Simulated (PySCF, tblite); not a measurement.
# K₄H₄: changes of charge

Aim: compute the changes of charge of K₄H₄.

Programs: tblite 0.8.0 and PySCF 2.14.0, with routines of our own; each step states its level. All values are computed. Atoms count from 0.

## 1. The system as given

8 atoms, charge 0, multiplicity 1; geometry from: start built from the parent or by distance geometry.

## 2. Optimising the geometry with GFN2-xTB

What the job is given:

```
{"job": {"kind": "relax", "xc": "GFN2-xTB", "basis": "xTB"}, "charge": 0, "multiplicity": 1}
K      2.047200    -1.357100    -0.835100
H      2.426100    -0.072600     0.485600
K      1.637600     1.222600     1.600400
H     -0.226200     1.456200     1.301000
K     -2.026600     1.376700     0.810100
H     -2.448100     0.080600    -0.518400
K     -1.627100    -1.254200    -1.577100
H      0.235200    -1.433400    -1.315700
```

Launch:

```
$ OMP_NUM_THREADS=1 python redox_run.py task.json out
```

The driver reads the jobs from task.json and runs them one after another.

Output:

```text
step      E/eV     max force
  0     -80.30031    0.102
  1     -80.30072    0.093
  2     -80.30264    0.040
  3     -80.30269    0.035
  4     -80.30309    0.016
  5     -80.30314    0.018
  6     -80.30316    0.019
  7     -80.30319    0.018
  8     -80.30325    0.015
  9     -80.30330    0.012
 10     -80.30332    0.009
```

The steps of the relaxation:

| step | energy from step 0 (eV) | largest force (eV/Å) |
| --- | --- | --- |
| 0 | 0.0000 | 0.1016 |
| 1 | -0.0004 | 0.0933 |
| 2 | -0.0023 | 0.0396 |
| 3 | -0.0024 | 0.0349 |
| 4 | -0.0028 | 0.0157 |
| 5 | -0.0028 | 0.0179 |
| 6 | -0.0029 | 0.0193 |
| 7 | -0.0029 | 0.0181 |
| 8 | -0.0029 | 0.0150 |
| 9 | -0.0030 | 0.0116 |
| 10 | -0.0030 | 0.0090 |

Distances of close pairs at the start and the end, largest changes first:

```csv
bond,before (Å),after (Å),change (Å)
K2–H3,1.902,1.874,-0.028
K2–K4,3.752,3.732,-0.020
K0–K6,3.750,3.734,-0.016
K4–H5,1.903,1.889,-0.015
K6–H7,1.889,1.877,-0.012
K4–K6,3.575,3.563,-0.011
K0–H1,1.881,1.889,+0.008
H3–K4,1.868,1.876,+0.008
```

The next job starts from the end point, and lists it.

## 3. Infrared spectrum with GFN2-xTB

What the job is given:

```
{"job": {"kind": "ir", "xc": "GFN2-xTB", "basis": "xTB"}, "charge": 0, "multiplicity": 1}
K      2.036596    -1.349248    -0.837934
H      2.443494    -0.078149     0.499138
K      1.620022     1.230999     1.584417
H     -0.221754     1.444006     1.310838
K     -2.025454     1.377457     0.799772
H     -2.439582     0.081766    -0.510603
K     -1.622805    -1.249540    -1.574018
H      0.227587    -1.438465    -1.320739
```

Output:

```text
mode    cm-1     km/mol
  1      10.1      0.00
  2      39.1      0.00
  3      94.3      0.00
  4     159.5     55.63
  5     164.6     51.79
  6     169.3      0.02
  7     259.4      4.19
  8     320.0      0.34
  9     324.6      0.59
 10     366.1      0.00
 11     477.3   1849.20
 12     490.8   3307.57
 13     642.2   1964.00
 14     714.6      0.04
 15    1130.0      0.07
 16    1183.4   1386.47
 17    1311.3   1283.89
 18    1328.9      5.48
ZPE 54.942  H(298)-E 82.611  G(298)-E -37.845 kJ/mol  S 404.01 J/(mol K)
```

Which atoms move in the most intense modes:

| cm⁻¹ | km/mol | atoms |
| --- | --- | --- |
| 160 | 55.6 | K0 25 %, K6 25 %, K4 24 %, K2 24 % |
| 165 | 51.8 | K2 24 %, K0 24 %, K6 24 %, K4 24 % |
| 477 | 1849.2 | H3 48 %, H7 48 % |
| 491 | 3307.6 | H7 27 %, H3 26 %, H1 22 %, H5 22 % |
| 642 | 1964.0 | H5 48 %, H1 47 % |
| 1183 | 1386.5 | H5 50 %, H1 49 % |
| 1311 | 1283.9 | H7 55 %, H3 43 % |
| 1329 | 5.5 | H3 47 %, H7 35 % |

## 4. Optimising the geometry at BP86-D3(BJ)/ma-def2-SVP

The job, as its differences from that of step 3:

```diff
@@ -1,2 +1,2 @@
-{"job": {"kind": "ir", "xc": "GFN2-xTB", "basis": "xTB"}, "charge": 0, "multiplicity": 1}
+{"job": {"xc": "BP86", "basis": "ma-def2-SVP", "d3": "d3bj", "grid": 1, "kind": "geom"}, "charge": 0, "multiplicity": 1}
 K      2.036596    -1.349248    -0.837934
```

Output:

```text
step   0  E = -2401.75942450  max force = 0.051567
step   1  E = -2401.81648660  max force = 0.040093
step   2  E = -2401.87257126  max force = 0.028562
step   3  E = -2401.92350750  max force = 0.016702
step   4  E = -2401.95302001  max force = 0.005877
step   5  E = -2401.95777341  max force = 0.002910
step   6  E = -2401.95953175  max force = 0.001823
step   7  E = -2401.96074023  max force = 0.001397
step   8  E = -2401.96132392  max force = 0.001305
step   9  E = -2401.96156076  max force = 0.001029
step  10  E = -2401.96175835  max force = 0.000459
step  11  E = -2401.96190195  max force = 0.000321
step  12  E = -2401.96197896  max force = 0.000239
step  13  E = -2401.96198205  max force = 0.000231
optimisation converged
```

Run time: 92 s. Hardware: 1 thread of Intel Xeon Platinum 8488C, shared host; peak memory 0.44 GiB.

Along the way:

```
step  energy from step 0 (eV)  largest force component (eV/Å)
   0                   0.0000                          2.6517
   1                  -1.5527                          2.0617
   2                  -3.0789                          1.4687
   3                  -4.4649                          0.8589
   4                  -5.2680                          0.3022
   5                  -5.3973                          0.1496
   6                  -5.4452                          0.0937
   7                  -5.4781                          0.0718
   8                  -5.4940                          0.0671
   9                  -5.5004                          0.0529
  10                  -5.5058                          0.0236
  11                  -5.5097                          0.0165
  12                  -5.5118                          0.0123
  13                  -5.5119                          0.0119
```

Close pairs (by a distance rule), those that changed most:

| bond | before (Å) | after (Å) | change (Å) |
| --- | --- | --- | --- |
| K4–K6 | 3.563 | 4.569 | +1.006 |
| K0–K2 | 3.564 | 4.569 | +1.005 |
| K2–K4 | 3.732 | 4.534 | +0.802 |
| K0–K6 | 3.734 | 4.504 | +0.770 |
| K2–H3 | 1.874 | 2.459 | +0.585 |
| H3–K4 | 1.876 | 2.460 | +0.584 |
| K0–H7 | 1.874 | 2.457 | +0.583 |
| K6–H7 | 1.877 | 2.457 | +0.580 |

The final coordinates are the input of the step that follows.

```csv
at the end point,value
point group (found at 0.08 Å tolerance),C2h
"rotational constants (GHz, main isotopes)","0.643, 0.584, 0.306"
dipole moment (D),0.12
```

## 5. Single point (K4H4): B3LYP-D3(BJ)/ma-def2-SVP

Geometry: BP86-D3(BJ)/ma-def2-SVP.

What the job is given:

```
{"job": {"kind": "sp", "xc": "B3LYP", "basis": "ma-def2-SVP", "d3": "d3bj", "grid": 2}, "charge": 0, "multiplicity": 1}
K      2.424303    -1.685144    -1.040363
H      3.072750    -0.084876     0.706345
K      1.976259     1.628564     2.073247
H     -0.365993     2.370315     2.177551
K     -2.431049     1.714243     1.012407
H     -3.072514     0.080418    -0.704880
K     -1.962799    -1.634877    -2.060015
H      0.376438    -2.369838    -2.213452
```

Output:

```text
coarse grid: 12128 points
cycle   1  E = -2401.7783375473  dE = -5.469e-01  |g| = 3.636e-01  |ddm| = 2.586e+00
cycle   2  E = -2401.8178783739  dE = -3.954e-02  |g| = 2.347e-01  |ddm| = 1.461e+00
cycle   3  E = -2401.8579433557  dE = -4.006e-02  |g| = 1.780e-02  |ddm| = 6.442e-01
cycle   4  E = -2401.8580989037  dE = -1.555e-04  |g| = 3.479e-03  |ddm| = 4.062e-02
cycle   5  E = -2401.8581050270  dE = -6.123e-06  |g| = 1.454e-04  |ddm| = 8.268e-03
final grid: 72200 points
cycle   6  E = -2401.8217675075  dE = -1.246e-06  |g| = 1.782e-04  |ddm| = 6.411e-03
cycle   7  E = -2401.8217675262  dE = -1.870e-08  |g| = 1.003e-04  |ddm| = 8.279e-04
cycle   8  E = -2401.8217675315  dE = -5.295e-09  |g| = 9.729e-06  |ddm| = 2.158e-04
converged SCF energy = -2401.8217675315
```

Run time: 3.4 s. Hardware: 1 thread of Intel Xeon Platinum 8488C, shared host; peak memory 0.56 GiB.

## 6. Single point (K4H4− (doublet)): B3LYP-D3(BJ)/ma-def2-SVP

Geometry: BP86-D3(BJ)/ma-def2-SVP, that of another charge or spin state.

The job, as its differences from that of step 5:

```diff
@@ -1,2 +1,2 @@
-{"job": {"kind": "sp", "xc": "B3LYP", "basis": "ma-def2-SVP", "d3": "d3bj", "grid": 2}, "charge": 0, "multiplicity": 1}
+{"job": {"kind": "sp", "xc": "B3LYP", "basis": "ma-def2-SVP", "d3": "d3bj", "grid": 2}, "charge": -1, "multiplicity": 2}
 K      2.424303    -1.685144    -1.040363
```

Output:

```text
final grid: 72200 points
cycle   1  E = -2401.8198796938  dE = -7.994e-03  |g| = 2.400e-02  |ddm| = 2.041e+01
cycle   2  E = -2401.8206467510  dE = -7.671e-04  |g| = 2.784e-02  |ddm| = 1.494e+01
cycle   3  E = -2401.8233908234  dE = -2.744e-03  |g| = 4.852e-03  |ddm| = 1.216e+01
cycle   4  E = -2401.8239227697  dE = -5.319e-04  |g| = 2.755e-03  |ddm| = 1.078e+01
cycle   5  E = -2401.8242741978  dE = -3.514e-04  |g| = 1.684e-03  |ddm| = 1.012e+01
cycle   6  E = -2401.8244485698  dE = -1.744e-04  |g| = 1.017e-03  |ddm| = 8.258e+00
cycle   7  E = -2401.8245188987  dE = -7.033e-05  |g| = 3.820e-04  |ddm| = 7.877e+00
cycle   8  E = -2401.8245251816  dE = -6.283e-06  |g| = 1.962e-04  |ddm| = 1.902e+00
cycle   9  E = -2401.8245276446  dE = -2.463e-06  |g| = 1.591e-04  |ddm| = 3.793e-01
cycle  10  E = -2401.8245295066  dE = -1.862e-06  |g| = 1.484e-04  |ddm| = 3.461e-01
cycle  11  E = -2401.8245356453  dE = -6.139e-06  |g| = 1.167e-04  |ddm| = 1.254e+00
...
cycle  44  E = -2401.8245306797  dE =  6.313e-06  |g| = 1.065e-04  |ddm| = 1.873e+00
cycle  45  E = -2401.8245278899  dE =  2.790e-06  |g| = 1.043e-04  |ddm| = 8.867e-01
cycle  46  E = -2401.8245292200  dE = -1.330e-06  |g| = 9.732e-05  |ddm| = 4.144e-01
cycle  47  E = -2401.8245253520  dE =  3.868e-06  |g| = 9.572e-05  |ddm| = 1.461e+00
cycle  48  E = -2401.8245235611  dE =  1.791e-06  |g| = 9.898e-05  |ddm| = 9.925e-01
cycle  49  E = -2401.8245221065  dE =  1.455e-06  |g| = 6.296e-05  |ddm| = 1.025e+00
cycle  50  E = -2401.8245229098  dE = -8.032e-07  |g| = 9.113e-05  |ddm| = 4.675e-01
cycle  51  E = -2401.8245219067  dE =  1.003e-06  |g| = 4.748e-05  |ddm| = 1.129e+00
cycle  52  E = -2401.8245216345  dE =  2.722e-07  |g| = 4.477e-05  |ddm| = 5.963e-01
cycle  53  E = -2401.8245216357  dE = -1.213e-09  |g| = 4.101e-05  |ddm| = 5.014e-01
converged SCF energy = -2401.8245216357
```

Run time: 38 s. Hardware: 1 thread of Intel Xeon Platinum 8488C, shared host; peak memory 0.57 GiB.

## 7. Optimising the geometry with GFN2-xTB

This step treats K₄H₄− (doublet).

What the job is given:

```
{"job": {"kind": "relax", "xc": "GFN2-xTB", "basis": "xTB"}, "charge": -1, "multiplicity": 2}
K      2.440500    -1.691300    -1.045600
H      3.062000    -0.076200     0.683300
K      1.993700     1.621000     2.076400
H     -0.368500     2.384900     2.156900
K     -2.434300     1.710400     1.023700
H     -3.083500     0.078700    -0.713700
K     -1.962400    -1.629000    -2.071000
H      0.387900    -2.360800    -2.208400
```

Output:

```text
step      E/eV     max force
  0     -82.62158    0.268
  1     -82.62680    0.268
  2     -82.85938    0.221
  3     -83.02171    0.375
  4     -83.19544    0.533
  5     -83.14682    0.835
  6     -83.24140    0.537
  7     -83.26068    0.532
  8     -83.40706    0.736
  9     -83.49162    0.584
 10     -83.61613    0.505
 11     -83.70959    0.885
 12     -83.77130    0.899
 13     -83.80348    0.747
 14     -83.86145    0.495
 15     -83.89504    0.561
 16     -83.90813    0.555
 17     -83.98939    0.445
 18     -84.07679    0.502
 19     -84.14175    0.440
 20     -84.16950    0.299
 21     -84.17985    0.167
 22     -84.18262    0.125
 23     -84.18401    0.118
 24     -84.18705    0.125
 25     -84.19132    0.208
 26     -84.19790    0.360
 27     -84.20848    0.522
 28     -84.23033    0.718
 29     -84.26043    0.828
 30     -84.30826    0.563
 31     -84.35147    0.182
 32     -84.35467    0.132
 33     -84.35717    0.120
 34     -84.35843    0.115
 35     -84.36700    0.119
 36     -84.37316    0.129
 37     -84.37711    0.137
 38     -84.37854    0.138
 39     -84.37986    0.128
 40     -84.38200    0.100
 41     -84.38429    0.067
 42     -84.38554    0.064
 43     -84.38584    0.052
 44     -84.38599    0.053
 45     -84.38640    0.067
 46     -84.38726    0.084
 47     -84.38907    0.104
 48     -84.39182    0.109
 49     -84.39522    0.111
 50     -84.39843    0.118
 51     -84.40074    0.135
 52     -84.40682    0.163
 53     -84.39777    0.123
 54     -84.40554    0.169
 55     -84.39682    0.117
 56     -84.37844    0.169
 57     -84.39971    0.113
 58     -84.41813    0.154
 59     -84.39818    0.110
 60     -84.37763    0.155
 61     -84.39952    0.107
 62     -84.42452    0.149
 63     -84.39908    0.107
 64     -84.37742    0.147
 65     -84.39954    0.107
 66     -84.42685    0.152
 67     -84.39906    0.108
 68     -84.37664    0.150
 69     -84.39907    0.109
 70     -84.42697    0.154
 71     -84.39893    0.110
 72     -84.37630    0.152
 73     -84.39884    0.111
 74     -84.42655    0.156
 75     -84.39883    0.112
 76     -84.37619    0.154
 77     -84.39875    0.112
 78     -84.42599    0.157
 79     -84.39882    0.112
 80     -84.37622    0.156
 81     -84.39874    0.111
 82     -84.42530    0.155
 83     -84.39890    0.110
 84     -84.37641    0.157
 85     -84.39881    0.108
 86     -84.42439    0.151
 87     -84.39905    0.107
 88     -84.37672    0.157
 89     -84.39891    0.106
 90     -84.42312    0.150
 91     -84.39920    0.106
 92     -84.37709    0.156
 93     -84.39898    0.106
 94     -84.42130    0.150
 95     -84.39927    0.105
 96     -84.37742    0.156
 97     -84.39895    0.105
 98     -84.41875    0.152
 99     -84.39923    0.104
100     -84.37760    0.157
101     -84.39880    0.105
102     -84.41455    0.154
103     -84.39854    0.102
104     -84.37651    0.168
105     -84.39812    0.102
106     -84.40430    0.139
107     -84.41690    0.202
108     -84.37440    0.569
109     -84.42038    0.186
110     -84.42332    0.173
111     -84.44476    0.232
112     -84.42956    0.544
113     -84.45721    0.234
114     -84.46310    0.200
115     -84.47056    0.164
116     -84.47582    0.147
117     -84.47773    0.138
118     -84.48036    0.136
119     -84.48604    0.142
120     -84.49625    0.318
121     -84.50854    0.345
122     -84.54157    0.724
123     -84.53001    0.615
124     -84.55632    0.687
125     -84.53958    0.580
126     -84.58080    0.824
127     -84.59508    0.792
128     -84.64061    0.449
129     -84.65799    0.299
130     -84.67021    0.307
131     -84.67961    0.263
132     -84.68600    0.147
133     -84.68918    0.102
134     -84.69068    0.113
135     -84.69351    0.093
136     -84.69490    0.072
137     -84.69575    0.067
138     -84.69667    0.090
139     -84.69815    0.122
140     -84.70034    0.144
141     -84.70267    0.135
142     -84.70434    0.104
143     -84.70557    0.079
144     -84.70715    0.070
145     -84.70964    0.089
146     -84.71222    0.098
147     -84.71336    0.073
148     -84.71366    0.050
149     -84.71384    0.046
150     -84.71414    0.058
151     -84.71475    0.072
152     -84.71572    0.082
153     -84.71680    0.077
154     -84.71811    0.052
155     -84.71898    0.027
156     -84.71924    0.019
157     -84.71930    0.016
158     -84.71931    0.015
159     -84.71932    0.015
160     -84.71934    0.013
161     -84.71936    0.010
162     -84.71940    0.011
163     -84.71942    0.007
```

Step by step: (not every step is listed) (the energy doesn't fall at every step)

```csv
step,energy from step 0 (eV),largest force (eV/Å)
0,0.0000,0.2676
1,-0.0052,0.2676
2,-0.2378,0.2208
3,-0.4001,0.3747
4,-0.5739,0.5327
5,-0.5252,0.8349
6,-0.6198,0.5373
7,-0.6391,0.5321
8,-0.7855,0.7359
23,-1.5624,0.1183
38,-1.7570,0.1381
53,-1.7762,0.1228
68,-1.7551,0.1500
83,-1.7773,0.1097
98,-1.7972,0.1523
113,-1.8356,0.2345
128,-2.0190,0.4486
143,-2.0840,0.0788
158,-2.0977,0.0154
159,-2.0977,0.0147
160,-2.0978,0.0134
161,-2.0978,0.0102
162,-2.0978,0.0112
163,-2.0978,0.0067
```

Close pairs (by a distance rule), those that changed most:

```csv
bond,before (Å),after (Å),change (Å)
K0–K4,6.294,4.246,-2.048
H1–K2,2.442,3.788,+1.346
K0–K6,4.521,3.466,-1.055
K2–K4,4.552,3.563,-0.989
K2–H3,2.484,3.441,+0.957
K4–K6,4.577,3.768,-0.809
K0–H1,2.446,1.812,-0.635
H3–K4,2.451,1.830,-0.621
```

The next job starts from the end point, and lists it.

[end of part 1 of 2]
